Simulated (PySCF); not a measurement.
# CrH4O4+: ligand-field states, part 2 of 2

PySCF 2.14.0. Atoms count from 0. The steps go on from the part before.

### 8 Ligand-field states: state-averaged CASSCF (angle to the S4 axis at 80°)

Job settings and geometry (Å):

```
{"job": {"kind": "lf", "basis": {"metal": "x2c-TZVPall", "ligand": "x2c-SVPall"}, "nevpt": true, "reuse": true}, "charge": 1, "metal": "Cr", "open_shell": "d1"}
Cr     0.000000     0.000000     0.000000
O      1.183819     1.183819     0.295202
H      0.994170     2.125541     0.388972
O     -1.183819    -1.183819     0.295202
H     -0.994170    -2.125541     0.388972
O     -1.183819     1.183819    -0.295202
H     -2.125541     0.994170    -0.388972
O      1.183819    -1.183819    -0.295202
H      2.125541    -0.994170    -0.388972
```

Method: state-averaged CASSCF of the metal d shell, SC-NEVPT2 on the averaged canonical orbitals, state-interaction spin-orbit coupling.

The program printed:

```text
basis functions 124, electrons 59, active (1e, 5o)
start from the orbitals of the previous structure
stage 1: DIIS on the effective Fock matrix, level shift 0.30
cycle   1  E = -1347.3426134681  dE = -1.347e+03  max|g| = 2.230e+00
cycle   2  E = -1350.2953583884  dE = -2.953e+00  max|g| = 6.334e-01
cycle   3  E = -1350.1387370649  dE =  1.566e-01  max|g| = 8.940e-01
cycle   4  E = -1350.7121819492  dE = -5.734e-01  max|g| = 2.309e-01
cycle   5  E = -1350.7898756247  dE = -7.769e-02  max|g| = 1.366e-01
cycle   6  E = -1350.7886698960  dE =  1.206e-03  max|g| = 2.302e-01
cycle   7  E = -1350.7613532904  dE =  2.732e-02  max|g| = 2.226e-01
cycle   8  E = -1350.7075439743  dE =  5.381e-02  max|g| = 2.112e-01
cycle   9  E = -1350.5737574015  dE =  1.338e-01  max|g| = 4.710e-01
cycle  10  E = -1350.2874950982  dE =  2.863e-01  max|g| = 8.685e-01
cycle  11  E = -1349.7266359324  dE =  5.609e-01  max|g| = 1.466e+00
cycle  12  E = -1348.8148021917  dE =  9.118e-01  max|g| = 2.067e+00
cycle  13  E = -1347.6267196155  dE =  1.188e+00  max|g| = 2.781e+00
cycle  14  E = -1346.1229613311  dE =  1.504e+00  max|g| = 2.915e+00
cycle  15  E = -1344.5273355243  dE =  1.596e+00  max|g| = 3.155e+00
stage 2: quasi-Newton rotations from the point of smallest gradient
cycle  17  E = -1350.8093728664  dE = -1.950e-02  max|g| = 5.967e-02
cycle  19  E = -1350.8166725649  dE = -7.300e-03  max|g| = 5.519e-02
cycle  20  E = -1350.8214876008  dE = -4.815e-03  max|g| = 2.655e-02
cycle  21  E = -1350.8222803732  dE = -7.928e-04  max|g| = 8.481e-03
cycle  22  E = -1350.8224824639  dE = -2.021e-04  max|g| = 3.538e-03
cycle  23  E = -1350.8225062836  dE = -2.382e-05  max|g| = 1.985e-03
cycle  24  E = -1350.8225213906  dE = -1.511e-05  max|g| = 1.264e-03
cycle  25  E = -1350.8225256550  dE = -4.264e-06  max|g| = 8.827e-04
cycle  26  E = -1350.8225270556  dE = -1.401e-06  max|g| = 2.730e-04
cycle  27  E = -1350.8225272418  dE = -1.862e-07  max|g| = 1.132e-04
cycle  28  E = -1350.8225272771  dE = -3.533e-08  max|g| = 6.768e-05
cycle  29  E = -1350.8225272881  dE = -1.100e-08  max|g| = 2.552e-05
cycle  30  E = -1350.8225272896  dE = -1.463e-09  max|g| = 9.716e-06
converged average energy = -1350.8225272896

 mult deg   label        CASSCF/cm-1   NEVPT2/cm-1
   2   1   2A                  0.0           0.0
   2   1   2B               2238.6        2580.2
   2   2   2E               7216.2       12248.2
   2   1   2B              40114.6       46174.6

spin-orbit levels / cm-1
      0.00  x2  2A 1.00
   2581.83  x2  2B 1.00
  12158.61  x2  2E 1.00
  12360.69  x2  2E 1.00
  46183.28  x2  2B 1.00
```

Wall time 4.4 s (1 thread of Arm Neoverse V1, shared host); peak memory 0.29 GiB.

Warnings kept with the result: strongly covalent, metal-shell active space is small for this complex.

In short:

```csv
quantity,value
spin-orbit constant ζ,235 cm⁻¹
```

Powder susceptibility:

```csv
T (K),χT (cm³ K/mol),μ(eff)
2,0.357,1.69
20,0.358,1.69
100,0.361,1.70
300,0.368,1.72
```

### 9 Ligand-field states: state-averaged CASSCF (angle to the S4 axis at 90°)

Job settings and geometry (Å):

```
{"job": {"kind": "lf", "basis": {"metal": "x2c-TZVPall", "ligand": "x2c-SVPall"}, "nevpt": true, "reuse": true}, "charge": 1, "metal": "Cr", "open_shell": "d1"}
Cr     0.000000     0.000000     0.000000
O      1.202082     1.202082     0.000000
H      1.018234     2.149605     0.000000
O     -1.202082    -1.202082     0.000000
H     -1.018234    -2.149605     0.000000
O     -1.202082     1.202082     0.000000
H     -2.149605     1.018234     0.000000
O      1.202082    -1.202082     0.000000
H      2.149605    -1.018234     0.000000
```

With the program's defaults for keys left out, this is: state-averaged CASSCF of the metal d shell, SC-NEVPT2 on the averaged canonical orbitals, state-interaction spin-orbit coupling.

The program printed:

```text
basis functions 124, electrons 59, active (1e, 5o)
start from the orbitals of the previous structure
stage 1: DIIS on the effective Fock matrix, level shift 0.30
cycle   1  E = -1345.6884895659  dE = -1.346e+03  max|g| = 2.105e+00
cycle   2  E = -1348.8284234034  dE = -3.140e+00  max|g| = 1.298e+00
cycle   3  E = -1349.3351623860  dE = -5.067e-01  max|g| = 1.657e+00
cycle   4  E = -1350.6808248859  dE = -1.346e+00  max|g| = 2.043e-01
cycle   5  E = -1350.7075544992  dE = -2.673e-02  max|g| = 3.838e-01
cycle   6  E = -1350.6533686432  dE =  5.419e-02  max|g| = 4.719e-01
cycle   7  E = -1350.6421668637  dE =  1.120e-02  max|g| = 3.929e-01
cycle   8  E = -1350.6731991362  dE = -3.103e-02  max|g| = 3.463e-01
cycle   9  E = -1350.6975112306  dE = -2.431e-02  max|g| = 4.021e-01
cycle  10  E = -1350.7591019306  dE = -6.159e-02  max|g| = 2.175e-01
cycle  11  E = -1350.7593793703  dE = -2.774e-04  max|g| = 2.594e-01
cycle  12  E = -1350.7368112718  dE =  2.257e-02  max|g| = 3.427e-01
cycle  13  E = -1350.7102072680  dE =  2.660e-02  max|g| = 3.896e-01
cycle  14  E = -1350.6755172863  dE =  3.469e-02  max|g| = 4.270e-01
cycle  15  E = -1350.6470172139  dE =  2.850e-02  max|g| = 4.123e-01
stage 2: quasi-Newton rotations from the point of smallest gradient
cycle  17  E = -1350.7561169650  dE = -7.529e-02  max|g| = 2.016e-01
cycle  18  E = -1350.7841249455  dE = -2.801e-02  max|g| = 1.143e-01
cycle  19  E = -1350.7849979852  dE = -8.730e-04  max|g| = 1.249e-01
cycle  20  E = -1350.7936683433  dE = -8.670e-03  max|g| = 1.711e-02
cycle  21  E = -1350.7944406192  dE = -7.723e-04  max|g| = 1.138e-02
cycle  22  E = -1350.7947554483  dE = -3.148e-04  max|g| = 8.077e-03
cycle  23  E = -1350.7948096822  dE = -5.423e-05  max|g| = 1.721e-03
cycle  24  E = -1350.7948244980  dE = -1.482e-05  max|g| = 1.286e-03
cycle  25  E = -1350.7948298735  dE = -5.375e-06  max|g| = 8.010e-04
cycle  26  E = -1350.7948315154  dE = -1.642e-06  max|g| = 3.978e-04
cycle  27  E = -1350.7948319671  dE = -4.517e-07  max|g| = 2.256e-04
cycle  28  E = -1350.7948320762  dE = -1.091e-07  max|g| = 1.127e-04
cycle  29  E = -1350.7948320961  dE = -1.984e-08  max|g| = 7.287e-05
cycle  30  E = -1350.7948321045  dE = -8.449e-09  max|g| = 2.091e-05
cycle  31  E = -1350.7948321057  dE = -1.180e-09  max|g| = 1.225e-05
cycle  32  E = -1350.7948321062  dE = -5.375e-10  max|g| = 6.909e-06
converged average energy = -1350.7948321062

 mult deg   label        CASSCF/cm-1   NEVPT2/cm-1
   2   1   2Ag                 0.0           0.0
   2   1   2Bg              4154.5        6840.0
   2   2   2Eg              7423.1       15650.1
   2   1   2Bg             44626.6       54012.0

spin-orbit levels / cm-1
      0.00  x2  2Ag 1.00
   6839.84  x2  2Bg 1.00
  15544.11  x2  2Eg 1.00
  15774.85  x2  2Eg 1.00
  54019.18  x2  2Bg 1.00
```

Wall time 4.7 s (1 thread of Arm Neoverse V1, shared host); peak memory 0.29 GiB.

Warnings kept with the result: strongly covalent, metal-shell active space is small for this complex.

From this job:

```csv
quantity,value
spin-orbit constant ζ,241 cm⁻¹
```

Powder susceptibility:

```csv
T (K),χT (cm³ K/mol),μ(eff)
2,0.361,1.70
20,0.362,1.70
100,0.364,1.71
300,0.370,1.72
```

### 10 The runs side by side

From the NEVPT2 states (cm⁻¹; the spread is that of the fitted one-electron ligand-field levels):

```csv
step,setting,ground state,next state,orbital spread,ζ,"μ(eff), 300 K"
2,as given,2B,2A at 10399,23637,218,1.72
3,angle to the S4 axis at 45,2B,2A at 13087,27024,216,1.72
4,angle to the S4 axis at 50,2B,2A at 11999,24153,217,1.72
5,angle to the S4 axis at 60,2B,2A at 8171,27600,220,1.72
6,angle to the S4 axis at 65,2B,2A at 5798,31655,222,1.72
7,angle to the S4 axis at 72,2B,2A at 2180,37534,228,1.72
8,angle to the S4 axis at 80,2A,2B at 2580,46175,235,1.72
9,angle to the S4 axis at 90,2Ag,2Bg at 6840,54012,241,1.72
```

### 11 Summary of results

This closing draws on all 2 parts.

| quantity | value |
| --- | --- |
| spin-orbit constant ζ (step 2, state-averaged CASSCF) | 218 cm⁻¹ |
| ground multiplicity, μ(eff) at 300 K (step 2, 4 donors at 1.70 Å) | 2, 1.72 μB |
| ground multiplicity, μ(eff) at 300 K (step 3, 4 donors at 1.70 Å) | 2, 1.72 μB |
| ground multiplicity, μ(eff) at 300 K (step 4, 4 donors at 1.70 Å) | 2, 1.72 μB |
| ground multiplicity, μ(eff) at 300 K (step 5, 4 donors at 1.70 Å) | 2, 1.72 μB |
| ground multiplicity, μ(eff) at 300 K (step 6, 4 donors at 1.70 Å) | 2, 1.72 μB |
| ground multiplicity, μ(eff) at 300 K (step 7, 4 donors at 1.70 Å) | 2, 1.72 μB |
| ground multiplicity, μ(eff) at 300 K (step 8, 4 donors at 1.70 Å) | 2, 1.72 μB |
| ground multiplicity, μ(eff) at 300 K (step 9, 4 donors at 1.70 Å) | 2, 1.72 μB |

What this shows: In step 2, χT goes from 0.36 at 2 K to 0.37 cm³ K/mol at 300 K: nearly flat, so one level governs the whole range. In step 3 ζ is 60 % of the free ion's 360 cm⁻¹: an effective value, diluted by mixing with the ligands. The spread of the ligand-field levels runs from 23637 cm⁻¹ (as given) to 54012 cm⁻¹ (angle to the S4 axis at 90); μ(eff) at 300 K: 1.72 μB. The bonding is strongly covalent, and an active space of the metal's shell alone is small for it, so these values are rough.
